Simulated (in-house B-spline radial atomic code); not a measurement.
# Fm⁹⁶⁺: starting-point dependence of G0W0 and RPA

G0W0 and RPA are one-shot methods. How much does the choice of start matter for Fm⁹⁶⁺?

The numbers are computed with an in-house B-spline radial atomic code, version 1 (RPA, second order, AC-SOSEX and G0W0 (contour deformation) on a non-relativistic mean field, all electrons; no spin-orbit coupling, Breit or QED terms), except any that are marked as measured or tabulated.

## Step 1: The system

| Item | Value |
| --- | --- |
| element | fermium (Z = 100) |
| charge | +96 |
| electrons | 4 |
| configuration | [He] 2s2 |
| next ion, run as well | [He] 2s1 |
| Hamiltonian | non-relativistic, point nucleus |
| starts | Hartree-Fock, PBE, B3LYP, HSE06 |

The outer shells:

Fm96+
```
[He] core
2s [↑↓]
```

## Step 2: Hartree-Fock start

The run's settings:

```ini
Z = 100
electrons = 4.0
configuration = [He] 2s2
hamiltonian = nr
method = hf
lmax = 9
spin_polarised = False
box_radius = 1.29
intervals = 46
```

The run is started by

```bash
$ python run_gw.py task.json out
```

The settings of every run stand in task.json; they run in order.

From the run's result record (rounded, not every field):

```text
status: converged
energies [hartree]:
  mean_field: -12343.70672
  exx_total: -12343.70673
  exchange: -81.33452943
  rpa: -1.0940115
  rpa_summed: -1.0937156
  direct_second_order: -1.3456965
  second_order_exchange: 0.66869059
  sosex: 0.54314039
rpa_by_multipole [hartree]: [-0.0314685, -1.02834, -0.0233558, -0.00613353, -0.00227847, -0.00102929, -0.000528149, -0.000296181, -0.000176679, -0.000109549]
polarisability [bohr^3: independent particles, RPA]: [0.000181171, 0.000117464]
gap [hartree]: 21.10827
levels [hartree]:
  - {"name": "2s", "occ": 1, "e": -1195.643, "sx": -16.94136, "vxc": -16.94136, "sc": -0.8624975, "z": 0.9828232, "qp": -1196.505, "tail": -0.0001819728}
  - {"name": "1s", "occ": 1, "e": -4898.468, "sx": -64.39317, "vxc": -64.39317, "sc": 0.1556253, "z": 0.9997922, "qp": -4898.313, "tail": -0.0001264728}
  - {"name": "2p", "occ": 0, "e": -1174.534, "sx": -4.532565, "vxc": -4.532565, "sc": 0.1802423, "z": 0.9939608, "qp": -1174.354, "tail": -0.000225437}
ion_energies [hartree]:
  mean_field: -11148.0747
  exx_total: -11148.0747
  exchange: -71.83760493
  rpa: -0.38783796
  rpa_summed: -0.38768184
  direct_second_order: -0.42809415
  second_order_exchange: 0.37513527
  sosex: 0.33526761
```

Wall time 0.9 s (1 thread, shared host).

In the record, exx_total is the Hartree-Fock functional on the start's orbitals, rpa_summed the RPA energy up to lmax and rpa the same with the tail beyond it, gap the smallest same-spin excitation energy of the start. For a level, e is the start's value, sx and sc the exchange and correlation self-energies, vxc the start's own term, z the quasi-particle weight, and qp = e + sx − vxc + sc + tail. Deeper levels of weight under 0.85 meet poles of the self-energy and are not shown.

G0W0 moves 2s down by 23.5 eV, to -32558.6 eV.

The largest part of the RPA energy comes from multipole 1 (94 % of the sum).

## Step 3: PBE start

Settings: those of step 2 with these lines changed.

```diff
@@ -4,3 +4,3 @@
 hamiltonian = nr
-method = hf
+method = pbe,pbe
 lmax = 9
```

Result record:

```text
status: converged
energies [hartree]:
  mean_field: -12343.10002
  exx_total: -12343.70398
  exchange: -81.32314199
  rpa: -2.0166708
  rpa_summed: -2.0163747
  direct_second_order: -3.1960075
  second_order_exchange: 1.5938002
  sosex: 1.0047367
rpa_by_multipole [hartree]: [-0.0316859, -1.95054, -0.0235643, -0.00616101, -0.0022847, -0.00103113, -0.000528789, -0.000296428, -0.000176787, -0.000109605]
polarisability [bohr^3: independent particles, RPA]: [0.000454927, 0.000190639]
gap [hartree]: 8.288507
levels [hartree]:
  - {"name": "2s", "occ": 1, "e": -1190.245, "sx": -16.95688, "vxc": -11.55913, "sc": -1.194597, "z": 0.9593316, "qp": -1196.838, "tail": -0.0001776071}
  - {"name": "1s", "occ": 1, "e": -4874.018, "sx": -64.36626, "vxc": -39.91895, "sc": 0.163428, "z": 0.9997757, "qp": -4898.302, "tail": -0.0001283037}
  - {"name": "2p", "occ": 0, "e": -1181.956, "sx": -4.543708, "vxc": -11.9787, "sc": 0.2760883, "z": 0.9870354, "qp": -1174.246, "tail": -0.0001890805}
ion_energies [hartree]:
  mean_field: -11147.12569
  exx_total: -11148.07253
  exchange: -71.82551453
  rpa: -0.75369482
  rpa_summed: -0.75353875
  direct_second_order: -0.99849024
  second_order_exchange: 0.94523787
  sosex: 0.70118031
```

Run time: 1 s. Hardware: 1 thread, shared host.

The 2s level moves from -32388.2 to -32567.6 eV (weight 0.96).

## Step 4: B3LYP start

Settings: those of step 3 with these lines changed.

```diff
@@ -4,3 +4,3 @@
 hamiltonian = nr
-method = pbe,pbe
+method = b3lyp
 lmax = 9
```

Result record:

```text
status: converged
energies [hartree]:
  mean_field: -12343.10767
  exx_total: -12343.70502
  exchange: -81.32506161
  rpa: -1.7067451
  rpa_summed: -1.7064491
  direct_second_order: -2.4743291
  second_order_exchange: 1.2329732
  sosex: 0.84967789
rpa_by_multipole [hartree]: [-0.0316399, -1.64071, -0.023523, -0.00615559, -0.00228337, -0.00103064, -0.000528555, -0.000296298, -0.000176715, -0.00010957]
polarisability [bohr^3: independent particles, RPA]: [0.00034811, 0.000169231]
gap [hartree]: 10.86292
levels [hartree]:
  - {"name": "2s", "occ": 1, "e": -1191.346, "sx": -16.95398, "vxc": -12.65756, "sc": -1.120326, "z": 0.9666449, "qp": -1196.763, "tail": -0.0002605926}
  - {"name": "1s", "occ": 1, "e": -4878.865, "sx": -64.37108, "vxc": -44.76979, "sc": 0.161446, "z": 0.9997793, "qp": -4898.305, "tail": -0.0001302579}
  - {"name": "2p", "occ": 0, "e": -1180.483, "sx": -4.541513, "vxc": -10.49886, "sc": 0.2558107, "z": 0.9890921, "qp": -1174.27, "tail": -0.0002109193}
ion_energies [hartree]:
  mean_field: -11147.27444
  exx_total: -11148.07348
  exchange: -71.82811895
  rpa: -0.61749093
  rpa_summed: -0.61733474
  direct_second_order: -0.76188946
  second_order_exchange: 0.70869691
  sosex: 0.56490455
```

Wall time 0.9 s (1 thread, shared host).

The 2s level moves from -32418.2 to -32565.6 eV (weight 0.97).

## Step 5: HSE06 start

Settings: those of step 4 with these lines changed.

```diff
@@ -4,3 +4,3 @@
 hamiltonian = nr
-method = b3lyp
+method = hse06
 lmax = 9
```

Result record:

```text
status: converged
energies [hartree]:
  mean_field: -12343.34448
  exx_total: -12343.70511
  exchange: -81.32586538
  rpa: -1.6504436
  rpa_summed: -1.6501476
  direct_second_order: -2.3553723
  second_order_exchange: 1.173497
  sosex: 0.82150982
rpa_by_multipole [hartree]: [-0.0316329, -1.58442, -0.0235119, -0.00615402, -0.00228302, -0.00103056, -0.000528543, -0.000296304, -0.000176722, -0.000109572]
polarisability [bohr^3: independent particles, RPA]: [0.000330534, 0.000165038]
gap [hartree]: 11.44807
levels [hartree]:
  - {"name": "2s", "occ": 1, "e": -1191.589, "sx": -16.95308, "vxc": -12.89928, "sc": -1.103021, "z": 0.9680689, "qp": -1196.746, "tail": -0.0002462852}
  - {"name": "1s", "occ": 1, "e": -4880.139, "sx": -64.37278, "vxc": -46.04563, "sc": 0.1611776, "z": 0.9997801, "qp": -4898.305, "tail": -0.000129436}
  - {"name": "2p", "occ": 0, "e": -1180.141, "sx": -4.540991, "vxc": -10.15485, "sc": 0.2511049, "z": 0.9894958, "qp": -1174.276, "tail": -0.0002136113}
ion_energies [hartree]:
  mean_field: -11147.44338
  exx_total: -11148.07341
  exchange: -71.82843157
  rpa: -0.59523778
  rpa_summed: -0.59508174
  direct_second_order: -0.72619641
  second_order_exchange: 0.67301963
  sosex: 0.54264594
```

Run time: 1 s. Hardware: 1 thread, shared host.

G0W0 moves 2s down by 140 eV, to -32565.1 eV.

## Step 6: All runs in one table

```csv
start,level,mean field (eV),G0W0 (eV),weight,RPA (hartree),RPA+SOSEX (hartree),"α, direct RPA (bohr³)",time,miss (eV)
Hartree-Fock,2s,-32535.1,-32558.6,0.983,-1.09401,-0.55087,0.0001175,0.9 s,-7441
PBE,2s,-32388.2,-32567.6,0.959,-2.01667,-1.01193,0.0001906,1 s,-7432
B3LYP,2s,-32418.2,-32565.6,0.967,-1.70675,-0.85707,0.0001692,0.9 s,-7434
HSE06,2s,-32424.8,-32565.1,0.968,-1.65044,-0.82893,0.0001650,1 s,-7435
```

The miss is the G0W0 removal energy (the level with its sign changed) less the tabulated theoretical ionisation energy, 40000 ± 400 eV. Times are single runs on a shared host.

Removal energy from total energies of the two species (eV):

```
       start  mean field  HF functional    RPA  RPA+SOSEX  second order
Hartree-Fock       32535          32535  32554      32548         32552
         PBE       32544          32535  32569      32561         32577
       B3LYP       32540          32535  32564      32557         32567
       HSE06       32542          32535  32564      32556         32566
```

## Step 7: Outcome

```
                                          quantity                                                               value
   highest level, mean field (range over the runs)                                             -32535.1 to -32388.2 eV
         highest level, G0W0 (range over the runs)                                             -32567.6 to -32558.6 eV
                            RPA correlation energy                                            -2.017 to -1.094 hartree
                                         RPA+SOSEX                                          -1.0119 to -0.5509 hartree
tabulated theoretical ionisation energy (2s shell)  40000 ± 400 eV (NIST Atomic Spectra Database, ionization energies)
               G0W0 removal energy less that value                                                   -7441 to -7432 eV
```

What this shows: Across the starts the mean-field level varies by 147 eV and the G0W0 level by 9.0 eV (6.2 % as much). Without exact exchange the level is bound too weakly, and G0W0 lowers it by 179 eV. RPA gives the most correlation on PBE and the least on Hartree-Fock (46 % apart); over the runs it loosely follows the gap of the start, as smaller excitation energies give more correlation. The tabulated theoretical ionisation energy is 40000 ± 400 eV. G0W0 is off by about -7435 eV (-19 %) in every run shown, whatever the start. Relativity, left out here, binds an s electron more tightly: it works in the direction of closing this gap. Read as a removal energy, the bare PBE level is off by -7612 eV (-19 %) and the nearest bare level, Hartree-Fock's, by -7465 eV. As differences of total energies the mean miss over the starts is 7460 eV for mean field, 7437 eV for RPA, 7445 eV for RPA+SOSEX. The reference's uncertainty exceeds the spread between them. For so heavy an element the non-relativistic levels are a model, not the real atom's.
